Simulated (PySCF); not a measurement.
**C₄H₈BCl: core binding energies at several levels of theory**

Aim: compute the core binding energies of C₄H₈BCl (`BC[C@@H](Cl)C=C`) at several levels, and see how far they spread and what each costs.

Computed with PySCF 2.14.0, with density-fitted response routines of our own, on a single molecule in the gas phase. Atoms count from 0, in the outputs and in this text.

## 1. Starting geometry

14 atoms, charge 0, multiplicity 1; geometry from: GFN2-xTB. The atoms were then displaced at random by about 0.01 Å, so the start is not that level's minimum.

Bonds of the start (Å): B0–C1 1.55, C1–C2 1.51, C2–Cl3 1.84, C2–C4 1.49, C4–C5 1.33, B0–H6 1.17, B0–H7 1.18, C1–H8 1.08, C1–H9 1.08, C2–H10 1.11, C4–H11 1.07, C5–H12 1.07, C5–H13 1.07.

## 2. Optimising the geometry at PBE0-D3(BJ)/def2-SVP

What the job is given:

```
{"job": {"xc": "PBE0", "basis": "def2-SVP", "d3": "d3bj", "grid": 1, "shake": 0.01, "kind": "geom"}, "charge": 0, "multiplicity": 1}
B     -1.955310     0.257330     0.361010
C     -1.104990    -0.623870    -0.584140
C      0.343740    -0.766770    -0.198100
Cl     1.229280    -1.862520    -1.378390
C      1.097290     0.522990    -0.220560
C      1.875790     0.954270     0.767210
H     -1.529900     0.744480     1.335970
H     -3.071740     0.485560     0.052600
H     -1.554200    -1.609740    -0.611410
H     -1.156900    -0.245110    -1.598150
H      0.460330    -1.261560     0.787370
H      0.978840     1.117700    -1.102830
H      1.994630     0.380870     1.657730
H      2.386000     1.891300     0.723930
```

Command:

```
OMP_NUM_THREADS=1 python probes_run.py task.json out
```

One launch serves the whole session: the jobs run in the order shown.

What it wrote:

```text
step   0  E = -641.58705273  max force = 0.017882
step   1  E = -641.59179746  max force = 0.003665
step   2  E = -641.59198122  max force = 0.001224
step   3  E = -641.59205302  max force = 0.002825
step   4  E = -641.59212749  max force = 0.001721
step   5  E = -641.59218740  max force = 0.001422
step   6  E = -641.59223485  max force = 0.001057
step   7  E = -641.59225372  max force = 0.000364
step   8  E = -641.59226921  max force = 0.000419
step   9  E = -641.59229041  max force = 0.000903
step  10  E = -641.59231479  max force = 0.001023
step  11  E = -641.59233173  max force = 0.000623
step  12  E = -641.59233850  max force = 0.000217
optimisation converged
```

Run time: 76 s. Hardware: 1 thread of Arm Neoverse V1, shared host; peak memory 0.51 GiB.

Step by step:

```tsv
step	energy from step 0 (eV)	largest force component (eV/Å)
0	0.0000	0.9195
1	-0.1291	0.1885
2	-0.1341	0.0629
3	-0.1361	0.1453
4	-0.1381	0.0885
5	-0.1397	0.0731
6	-0.1410	0.0544
7	-0.1415	0.0187
8	-0.1419	0.0215
9	-0.1425	0.0464
10	-0.1432	0.0526
11	-0.1436	0.0320
12	-0.1438	0.0112
```

Close pairs (by a distance rule), those that changed most:

```tsv
bond	before (Å)	after (Å)	change (Å)
B0–H6	1.170	1.210	+0.040
B0–H7	1.181	1.209	+0.029
C5–H12	1.066	1.095	+0.029
C1–H8	1.084	1.112	+0.029
C4–H11	1.071	1.097	+0.026
C5–H13	1.068	1.093	+0.025
C2–Cl3	1.838	1.817	-0.021
C1–H9	1.084	1.104	+0.020
```

The next job starts from the end point, and lists it.

```tsv
at the end point	value
point group (found at 0.08 Å tolerance)	C1
rotational constants (GHz, main isotopes)	3.137, 2.276, 1.416
dipole moment (D)	1.42
```

## 3. Core-electron binding energies: SCAN, X2C

What the job is given:

```
{"job": {"kind": "xps"}, "charge": 0, "multiplicity": 1}
B     -1.987843     0.662690     1.024048
C     -1.169543    -0.151035    -0.023083
C      0.295734    -0.382882     0.296187
Cl     1.001162    -1.583807    -0.870724
C      1.102839     0.871188     0.226012
C      1.735025     1.413968     1.266507
H     -1.585133     0.822269     2.154326
H     -3.082499     1.084390     0.730088
H     -1.705558    -1.125523    -0.047333
H     -1.292196     0.241537    -1.047176
H      0.404461    -0.846019     1.287249
H      1.130540     1.358051    -0.756438
H      1.723546     0.939236     2.252673
H      2.286848     2.352380     1.170528
```

With the program's defaults for keys left out, this is: delta-SCF UKS SCAN, pcX-2 on the ionised atom, pcseg-1 elsewhere, spin-free X2C.

What it wrote:

```text
ground state, core basis on atom 0 (B), 159 functions
  cycle   1  E = -643.41393445  |g| = 4.30e-01
  cycle   2  E = -643.40321518  |g| = 4.72e-01
  cycle   3  E = -643.46674263  |g| = 4.45e-02
  cycle   4  E = -643.46714838  |g| = 2.61e-02
  cycle   5  E = -643.46731279  |g| = 1.27e-02
  cycle   6  E = -643.46735296  |g| = 3.43e-03
  cycle   7  E = -643.46735727  |g| = 1.19e-03
  cycle   8  E = -643.46735659  |g| = 3.15e-04
  E(ground) = -643.48098791 Eh
hole in B 1s of atom 0
  cycle   1  E = -635.83970968  |g| = 1.15e+00
  cycle   2  E = -633.83150259  |g| = 1.99e+00
  cycle   3  E = -636.05613063  |g| = 5.04e-01
  cycle   4  E = -636.05684162  |g| = 4.81e-01
  cycle   5  E = -636.21310232  |g| = 1.96e-01
  cycle   6  E = -636.15222863  |g| = 3.42e-01
  cycle   7  E = -636.17375767  |g| = 2.91e-01
  cycle   8  E = -636.19882464  |g| = 2.39e-01
  cycle   9  E = -636.25456370  |g| = 4.79e-02
  cycle  10  E = -636.19687027  |g| = 2.37e-01
  cycle  11  E = -636.23610662  |g| = 1.39e-01
  cycle  12  E = -636.22130949  |g| = 1.80e-01
  cycle  13  E = -636.22304306  |g| = 1.76e-01
  cycle  14  E = -636.22489472  |g| = 1.71e-01
  cycle  15  E = -636.22666607  |g| = 1.67e-01
  cycle  16  E = -636.23134633  |g| = 1.54e-01
  cycle  17  E = -636.21868355  |g| = 1.85e-01
  cycle  18  E = -636.25037510  |g| = 7.70e-02
  cycle  19  E = -636.25442265  |g| = 4.39e-02
  cycle  20  E = -636.24402896  |g| = 1.13e-01
  cycle  21  E = -636.24196565  |g| = 1.22e-01
  cycle  22  E = -636.24984541  |g| = 8.27e-02
  cycle  23  E = -636.25340747  |g| = 5.64e-02
  cycle  24  E = -636.25604444  |g| = 1.30e-02
  cycle  25  E = -636.25456953  |g| = 4.41e-02
  cycle  26  E = -636.25550068  |g| = 3.10e-02
  cycle  27  E = -636.24114082  |g| = 1.26e-01
  cycle  28  E = -636.24418900  |g| = 1.13e-01
  cycle  29  E = -636.24801757  |g| = 9.42e-02
  cycle  30  E = -636.25437025  |g| = 4.80e-02
  cycle  31  E = -636.25574375  |g| = 2.79e-02
  cycle  32  E = -636.25596823  |g| = 1.53e-02
  cycle  33  E = -636.25584131  |g| = 2.33e-02
  cycle  34  E = -636.25625242  |g| = 4.53e-03
  cycle  35  E = -636.25592588  |g| = 1.93e-02
  cycle  36  E = -636.25604796  |g| = 1.55e-02
  cycle  37  E = -636.25622452  |g| = 6.44e-03
  cycle  38  E = -636.25626540  |g| = 1.31e-03
  cycle  39  E = -636.25625256  |g| = 4.09e-03
  cycle  40  E = -636.25626720  |g| = 6.55e-04
  cycle  41  E = -636.25626604  |g| = 8.77e-04
  cycle  42  E = -636.25626700  |g| = 3.10e-04
  E(ion) = -636.26867306 Eh   <S^2> = 1.2592   hole on atom = 1.000   binding energy = 196.257 eV
ground state, core basis on atom 1 (C), 159 functions
  cycle   1  E = -643.47609090  |g| = 5.71e-02
  cycle   2  E = -643.47606444  |g| = 1.76e-02
  cycle   3  E = -643.47605463  |g| = 1.89e-02
  cycle   4  E = -643.47614345  |g| = 2.43e-03
  cycle   5  E = -643.47614409  |g| = 7.41e-04
  cycle   6  E = -643.47614432  |g| = 9.03e-05
  E(ground) = -643.48804218 Eh
hole in C 1s of atom 1
  cycle   1  E = -632.22540739  |g| = 1.51e+00
  cycle   2  E = -631.39309649  |g| = 1.91e+00
  cycle   3  E = -632.71095266  |g| = 4.17e-01
  cycle   4  E = -632.74077438  |g| = 3.19e-01
  cycle   5  E = -632.79247900  |g| = 7.93e-02
  cycle   6  E = -632.79519208  |g| = 3.25e-02
  cycle   7  E = -632.79571503  |g| = 9.06e-03
  cycle   8  E = -632.79575785  |g| = 4.61e-03
  cycle   9  E = -632.79577042  |g| = 1.32e-03
  cycle  10  E = -632.79577399  |g| = 9.26e-04
  cycle  11  E = -632.79577675  |g| = 6.61e-04
  cycle  12  E = -632.79577831  |g| = 5.41e-04
  cycle  13  E = -632.79578032  |g| = 4.50e-04
  E(ion) = -632.80535192 Eh   <S^2> = 0.7681   hole on atom = 1.000   binding energy = 290.691 eV
ground state, core basis on atom 2 (C), 159 functions
  cycle   1  E = -643.47910121  |g| = 5.93e-02
  cycle   2  E = -643.47902091  |g| = 2.65e-02
  cycle   3  E = -643.47897667  |g| = 2.89e-02
  cycle   4  E = -643.47918887  |g| = 8.68e-03
  cycle   5  E = -643.47921058  |g| = 8.83e-04
  cycle   6  E = -643.47921038  |g| = 1.54e-04
  E(ground) = -643.49024091 Eh
hole in C 1s of atom 2
  cycle   1  E = -632.15999995  |g| = 1.52e+00
  cycle   2  E = -630.70327892  |g| = 2.29e+00
  cycle   3  E = -632.60942105  |g| = 5.13e-01
  cycle   4  E = -632.67400460  |g| = 3.43e-01
  cycle   5  E = -632.73238941  |g| = 1.20e-01
  cycle   6  E = -632.73950682  |g| = 2.79e-02
  cycle   7  E = -632.73995928  |g| = 1.10e-02
  cycle   8  E = -632.74004500  |g| = 4.91e-03
  cycle   9  E = -632.74007167  |g| = 2.29e-03
  cycle  10  E = -632.74008466  |g| = 1.60e-03
  cycle  11  E = -632.74009468  |g| = 1.26e-03
  cycle  12  E = -632.74010134  |g| = 8.58e-04
  cycle  13  E = -632.74010709  |g| = 6.13e-04
  cycle  14  E = -632.74011017  |g| = 2.93e-04
  E(ion) = -632.74738161 Eh   <S^2> = 0.7839   hole on atom = 1.000   binding energy = 292.328 eV
ground state, core basis on atom 3 (Cl), 170 functions
  cycle   1  E = -643.66077117  |g| = 4.86e-01
  cycle   2  E = -643.66089393  |g| = 4.95e-02
  cycle   3  E = -643.66081167  |g| = 4.10e-02
  cycle   4  E = -643.66106608  |g| = 9.45e-03
  cycle   5  E = -643.66108346  |g| = 3.79e-03
  cycle   6  E = -643.66109057  |g| = 5.65e-04
  cycle   7  E = -643.66108909  |g| = 1.81e-04
  E(ground) = -643.65857186 Eh
hole in Cl 1s of atom 3
  cycle   1  E = -538.47564056  |g| = 5.47e+00
  cycle   2  E = -538.51668430  |g| = 2.31e+00
  cycle   3  E = -538.49734090  |g| = 1.48e+00
  cycle   4  E = -539.66715737  |g| = 3.18e-01
  cycle   5  E = -539.66144425  |g| = 3.41e-01
  cycle   6  E = -539.72412069  |g| = 8.29e-02
  cycle   7  E = -539.72748354  |g| = 2.36e-02
  cycle   8  E = -539.72776365  |g| = 7.93e-03
  cycle   9  E = -539.72779226  |g| = 3.36e-03
  cycle  10  E = -539.72779781  |g| = 7.27e-04
  cycle  11  E = -539.72779793  |g| = 4.37e-04
  E(ion) = -539.73257692 Eh   <S^2> = 0.7525   hole on atom = 1.000   binding energy = 2827.970 eV
hole in Cl 2p of atom 3
  cycle   1  E = -635.61130835  |g| = 1.71e+00
  cycle   2  E = -635.21383370  |g| = 1.48e+00
  cycle   3  E = -635.86948678  |g| = 6.02e-01
  cycle   4  E = -636.05875200  |g| = 2.20e-01
  cycle   5  E = -636.07101453  |g| = 1.55e-01
  cycle   6  E = -636.08385458  |g| = 3.25e-02
  cycle   7  E = -636.08438130  |g| = 7.60e-03
  cycle   8  E = -636.08440319  |g| = 4.11e-03
  cycle   9  E = -636.08441164  |g| = 7.61e-04
  cycle  10  E = -636.08441325  |g| = 4.52e-04
  E(ion) = -636.08901995 Eh   <S^2> = 0.7522   hole on atom = 1.001   binding energy = 205.978 eV
  2p3/2 = 205.382 eV   2p1/2 = 207.036 eV
ground state, core basis on atom 4 (C), 159 functions
  cycle   1  E = -643.47820513  |g| = 5.89e-02
  cycle   2  E = -643.47802984  |g| = 3.34e-02
  cycle   3  E = -643.47800896  |g| = 3.43e-02
  cycle   4  E = -643.47832115  |g| = 7.87e-03
  cycle   5  E = -643.47833622  |g| = 1.35e-03
  cycle   6  E = -643.47833858  |g| = 1.78e-04
  E(ground) = -643.49032479 Eh
hole in C 1s of atom 4
  cycle   1  E = -632.21130119  |g| = 1.51e+00
  cycle   2  E = -630.20643771  |g| = 2.25e+00
  cycle   3  E = -632.54494811  |g| = 5.94e-01
  cycle   4  E = -632.67693044  |g| = 4.58e-01
  cycle   5  E = -632.77822458  |g| = 1.42e-01
  cycle   6  E = -632.78782411  |g| = 3.96e-02
  cycle   7  E = -632.78860830  |g| = 1.74e-02
  cycle   8  E = -632.78881765  |g| = 7.32e-03
  cycle   9  E = -632.78889568  |g| = 4.42e-03
  cycle  10  E = -632.78894746  |g| = 3.12e-03
  cycle  11  E = -632.78897771  |g| = 1.97e-03
  cycle  12  E = -632.78899023  |g| = 9.22e-04
  cycle  13  E = -632.78899287  |g| = 4.77e-04
  E(ion) = -632.79950166 Eh   <S^2> = 0.8178   hole on atom = 1.000   binding energy = 290.912 eV
ground state, core basis on atom 5 (C), 159 functions
  cycle   1  E = -643.47783030  |g| = 6.20e-02
  cycle   2  E = -643.47698453  |g| = 6.38e-02
  cycle   3  E = -643.47766685  |g| = 3.84e-02
  cycle   4  E = -643.47805460  |g| = 6.30e-03
  cycle   5  E = -643.47806682  |g| = 7.70e-04
  cycle   6  E = -643.47806575  |g| = 2.54e-04
  E(ground) = -643.48969191 Eh
hole in C 1s of atom 5
  cycle   1  E = -632.22132305  |g| = 1.50e+00
  cycle   2  E = -630.31677069  |g| = 2.11e+00
  cycle   3  E = -632.50423346  |g| = 6.78e-01
  cycle   4  E = -632.73657784  |g| = 3.62e-01
  cycle   5  E = -632.78440067  |g| = 1.87e-01
  cycle   6  E = -632.80095133  |g| = 4.11e-02
  cycle   7  E = -632.80176749  |g| = 1.27e-02
  cycle   8  E = -632.80184847  |g| = 6.96e-03
  cycle   9  E = -632.80188513  |g| = 2.97e-03
  cycle  10  E = -632.80189541  |g| = 1.34e-03
  cycle  11  E = -632.80189870  |g| = 7.22e-04
  cycle  12  E = -632.80189982  |g| = 3.45e-04
  E(ion) = -632.81211116 Eh   <S^2> = 0.7887   hole on atom = 1.000   binding energy = 290.552 eV
```

It took 61 s on 1 thread of Arm Neoverse V1, shared host; peak memory 0.63 GiB.

The holes in one table. −ε is the ground-state orbital energy:

```tsv
hole	stands for	environment	ΔSCF (eV; 2p as the shell's mean)	−ε (eV)	⟨S²⟩
B1s on B0	B0	boron bonded to C, 2 H	196.26 (doubtful)	180.6	1.259
C1s on C1	C1	sp3 CH2 bonded to B	290.69	273.8	0.768
C1s on C2	C2	allylic sp3 CH bonded to Cl	292.33	275.6	0.784
Cl1s on Cl3	Cl3	chlorine bonded to C	2827.97	2763.2	0.753
Cl2p on Cl3	Cl3	chlorine bonded to C	205.93	193.0	0.752
C1s on C4	C4	alkene CH	290.91	274.2	0.818
C1s on C5	C5	terminal =CH2 carbon	290.55	274.0	0.789
```

Doubtful: the ion did not converge, its hole moved, or its ⟨S²⟩ is well above 0.75.

With the spin-orbit splitting: Cl3 2p3/2 205.38, 2p1/2 207.04 eV. The table gives each 2p level as the mean over the whole 2p shell (two parts 2p3/2, one part 2p1/2), which differs a little from the single hole in the log.

## 4. Core holes by ΔSCF: B3LYP, X2C

Same as in step 3 but for these lines:

```diff
@@ -1,2 +1,2 @@
-{"job": {"kind": "xps"}, "charge": 0, "multiplicity": 1}
+{"job": {"kind": "xps", "xc": "B3LYP"}, "charge": 0, "multiplicity": 1}
 B     -1.987843     0.662690     1.024048
```

With the program's defaults for keys left out, this is: delta-SCF UKS B3LYP, pcX-2 on the ionised atom, pcseg-1 elsewhere, spin-free X2C.

What it wrote:

```text
ground state, core basis on atom 0 (B), 159 functions
  cycle   1  E = -643.51607022  |g| = 3.71e-01
  cycle   2  E = -643.51383024  |g| = 3.98e-01
  cycle   3  E = -643.55453769  |g| = 5.60e-02
  cycle   4  E = -643.55503799  |g| = 3.50e-02
  cycle   5  E = -643.55534668  |g| = 9.31e-03
  cycle   6  E = -643.55536882  |g| = 1.85e-03
  cycle   7  E = -643.55536999  |g| = 5.90e-04
  cycle   8  E = -643.55536911  |g| = 1.17e-04
  E(ground) = -643.55539650 Eh
hole in B 1s of atom 0
  cycle   1  E = -635.91418832  |g| = 1.15e+00
  cycle   2  E = -634.08520431  |g| = 1.91e+00
  cycle   3  E = -636.14724225  |g| = 4.96e-01
  cycle   4  E = -636.30879453  |g| = 1.37e-01
  cycle   5  E = -636.30483360  |g| = 1.71e-01
  cycle   6  E = -636.32192144  |g| = 4.84e-02
  cycle   7  E = -636.32193334  |g| = 6.10e-02
  cycle   8  E = -636.32352083  |g| = 3.80e-02
  cycle   9  E = -636.32428916  |g| = 2.02e-02
  cycle  10  E = -636.32454357  |g| = 6.45e-03
  cycle  11  E = -636.32457395  |g| = 1.22e-03
  cycle  12  E = -636.32457495  |g| = 1.04e-03
  cycle  13  E = -636.32457559  |g| = 2.82e-04
  E(ion) = -636.32458488 Eh   <S^2> = 1.0352   hole on atom = 1.000   binding energy = 196.760 eV
ground state, core basis on atom 1 (C), 159 functions
  cycle   1  E = -643.56168173  |g| = 4.18e-02
  cycle   2  E = -643.56165825  |g| = 1.60e-02
  cycle   3  E = -643.56165652  |g| = 1.60e-02
  cycle   4  E = -643.56171851  |g| = 3.03e-03
  cycle   5  E = -643.56172202  |g| = 3.58e-04
  E(ground) = -643.56150520 Eh
hole in C 1s of atom 1
  cycle   1  E = -632.31601949  |g| = 1.52e+00
  cycle   2  E = -631.69858340  |g| = 1.80e+00
  cycle   3  E = -632.83016277  |g| = 3.20e-01
  cycle   4  E = -632.85616396  |g| = 2.04e-01
  cycle   5  E = -632.87689211  |g| = 4.43e-02
  cycle   6  E = -632.87775329  |g| = 1.52e-02
  cycle   7  E = -632.87787395  |g| = 3.49e-03
  cycle   8  E = -632.87788041  |g| = 1.33e-03
  cycle   9  E = -632.87788227  |g| = 4.58e-04
  E(ion) = -632.87764606 Eh   <S^2> = 0.7595   hole on atom = 1.000   binding energy = 290.723 eV
ground state, core basis on atom 2 (C), 159 functions
  cycle   1  E = -643.56376636  |g| = 4.42e-02
  cycle   2  E = -643.56364643  |g| = 2.93e-02
  cycle   3  E = -643.56373600  |g| = 2.18e-02
  cycle   4  E = -643.56385226  |g| = 4.83e-03
  cycle   5  E = -643.56385832  |g| = 4.28e-04
  E(ground) = -643.56343377 Eh
hole in C 1s of atom 2
  cycle   1  E = -632.24905952  |g| = 1.52e+00
  cycle   2  E = -631.08743900  |g| = 2.16e+00
  cycle   3  E = -632.73894390  |g| = 4.13e-01
  cycle   4  E = -632.79151567  |g| = 2.37e-01
  cycle   5  E = -632.81846410  |g| = 7.47e-02
  cycle   6  E = -632.82112238  |g| = 1.40e-02
  cycle   7  E = -632.82124481  |g| = 4.12e-03
  cycle   8  E = -632.82125660  |g| = 1.61e-03
  cycle   9  E = -632.82126098  |g| = 5.87e-04
  cycle  10  E = -632.82126131  |g| = 2.61e-04
  E(ion) = -632.82083015 Eh   <S^2> = 0.7641   hole on atom = 1.000   binding energy = 292.321 eV
ground state, core basis on atom 3 (Cl), 170 functions
  cycle   1  E = -643.74702268  |g| = 2.65e-01
  cycle   2  E = -643.74712955  |g| = 4.65e-02
  cycle   3  E = -643.74708294  |g| = 3.50e-02
  cycle   4  E = -643.74728323  |g| = 1.14e-02
  cycle   5  E = -643.74731403  |g| = 2.69e-03
  cycle   6  E = -643.74731757  |g| = 5.73e-04
  cycle   7  E = -643.74731601  |g| = 6.25e-05
  E(ground) = -643.74716622 Eh
hole in Cl 1s of atom 3
  cycle   1  E = -538.65274555  |g| = 5.52e+00
  cycle   2  E = -539.00318377  |g| = 2.21e+00
  cycle   3  E = -539.49984740  |g| = 9.22e-01
  cycle   4  E = -539.83784236  |g| = 3.45e-01
  cycle   5  E = -539.88934568  |g| = 1.91e-01
  cycle   6  E = -539.90710636  |g| = 3.70e-02
  cycle   7  E = -539.90779272  |g| = 1.12e-02
  cycle   8  E = -539.90785344  |g| = 2.36e-03
  cycle   9  E = -539.90785690  |g| = 6.87e-04
  cycle  10  E = -539.90785651  |g| = 2.41e-04
  E(ion) = -539.90773149 Eh   <S^2> = 0.7513   hole on atom = 1.000   binding energy = 2825.615 eV
hole in Cl 2p of atom 3
  cycle   1  E = -635.71799448  |g| = 1.66e+00
  cycle   2  E = -635.63498501  |g| = 1.31e+00
  cycle   3  E = -636.10997515  |g| = 3.73e-01
  cycle   4  E = -636.17415405  |g| = 1.60e-01
  cycle   5  E = -636.18477030  |g| = 7.60e-02
  cycle   6  E = -636.18762099  |g| = 1.57e-02
  cycle   7  E = -636.18774228  |g| = 2.71e-03
  cycle   8  E = -636.18774527  |g| = 1.25e-03
  cycle   9  E = -636.18774639  |g| = 2.78e-04
  E(ion) = -636.18759448 Eh   <S^2> = 0.7530   hole on atom = 1.001   binding energy = 205.706 eV
  2p3/2 = 205.003 eV   2p1/2 = 206.659 eV
ground state, core basis on atom 4 (C), 159 functions
  cycle   1  E = -643.56396354  |g| = 4.38e-02
  cycle   2  E = -643.56386096  |g| = 2.75e-02
  cycle   3  E = -643.56391106  |g| = 2.32e-02
  cycle   4  E = -643.56404110  |g| = 4.47e-03
  cycle   5  E = -643.56404657  |g| = 3.30e-04
  E(ground) = -643.56379547 Eh
hole in C 1s of atom 4
  cycle   1  E = -632.30145472  |g| = 1.52e+00
  cycle   2  E = -631.53292605  |g| = 1.91e+00
  cycle   3  E = -632.79956286  |g| = 3.91e-01
  cycle   4  E = -632.84540200  |g| = 2.18e-01
  cycle   5  E = -632.86861060  |g| = 4.25e-02
  cycle   6  E = -632.86948848  |g| = 1.13e-02
  cycle   7  E = -632.86958477  |g| = 4.25e-03
  cycle   8  E = -632.86962084  |g| = 2.80e-03
  cycle   9  E = -632.86964047  |g| = 1.44e-03
  cycle  10  E = -632.86964664  |g| = 6.71e-04
  cycle  11  E = -632.86964730  |g| = 2.37e-04
  E(ion) = -632.86941744 Eh   <S^2> = 0.7766   hole on atom = 1.000   binding energy = 291.009 eV
ground state, core basis on atom 5 (C), 159 functions
  cycle   1  E = -643.56367221  |g| = 4.37e-02
  cycle   2  E = -643.56351137  |g| = 3.05e-02
  cycle   3  E = -643.56357801  |g| = 2.54e-02
  cycle   4  E = -643.56374258  |g| = 2.23e-03
  cycle   5  E = -643.56374380  |g| = 3.00e-04
  E(ground) = -643.56338905 Eh
hole in C 1s of atom 5
  cycle   1  E = -632.30986543  |g| = 1.51e+00
  cycle   2  E = -631.23943160  |g| = 1.96e+00
  cycle   3  E = -632.76324263  |g| = 4.34e-01
  cycle   4  E = -632.83815590  |g| = 2.71e-01
  cycle   5  E = -632.87721984  |g| = 9.37e-02
  cycle   6  E = -632.88121307  |g| = 2.25e-02
  cycle   7  E = -632.88150544  |g| = 5.11e-03
  cycle   8  E = -632.88152897  |g| = 2.80e-03
  cycle   9  E = -632.88153811  |g| = 1.30e-03
  cycle  10  E = -632.88154278  |g| = 5.46e-04
  cycle  11  E = -632.88154223  |g| = 2.05e-04
  E(ion) = -632.88120824 Eh   <S^2> = 0.7696   hole on atom = 1.000   binding energy = 290.677 eV
```

It took 59 s on 1 thread of Arm Neoverse V1, shared host; peak memory 0.73 GiB.

Binding energies by hole, beside the orbital energy of the ground state; the difference holds orbital relaxation and, for a density functional, its self-interaction error:

```tsv
hole	stands for	environment	ΔSCF (eV; 2p as the shell's mean)	−ε (eV)	⟨S²⟩
B1s on B0	B0	boron bonded to C, 2 H	196.76 (doubtful)	184.2	1.035
C1s on C1	C1	sp3 CH2 bonded to B	290.72	277.1	0.759
C1s on C2	C2	allylic sp3 CH bonded to Cl	292.32	279.0	0.764
Cl1s on Cl3	Cl3	chlorine bonded to C	2825.61	2771.6	0.751
Cl2p on Cl3	Cl3	chlorine bonded to C	205.55	195.8	0.753
C1s on C4	C4	alkene CH	291.01	277.6	0.777
C1s on C5	C5	terminal =CH2 carbon	290.68	277.3	0.770
```

Doubtful: the ion did not converge, its hole moved, or its ⟨S²⟩ is well above 0.75.

With the spin-orbit splitting: Cl3 2p3/2 205.00, 2p1/2 206.66 eV. The table gives each 2p level as the mean over the whole 2p shell (two parts 2p3/2, one part 2p1/2), which differs a little from the single hole in the log.

(Part 1 of 4 ends here.)
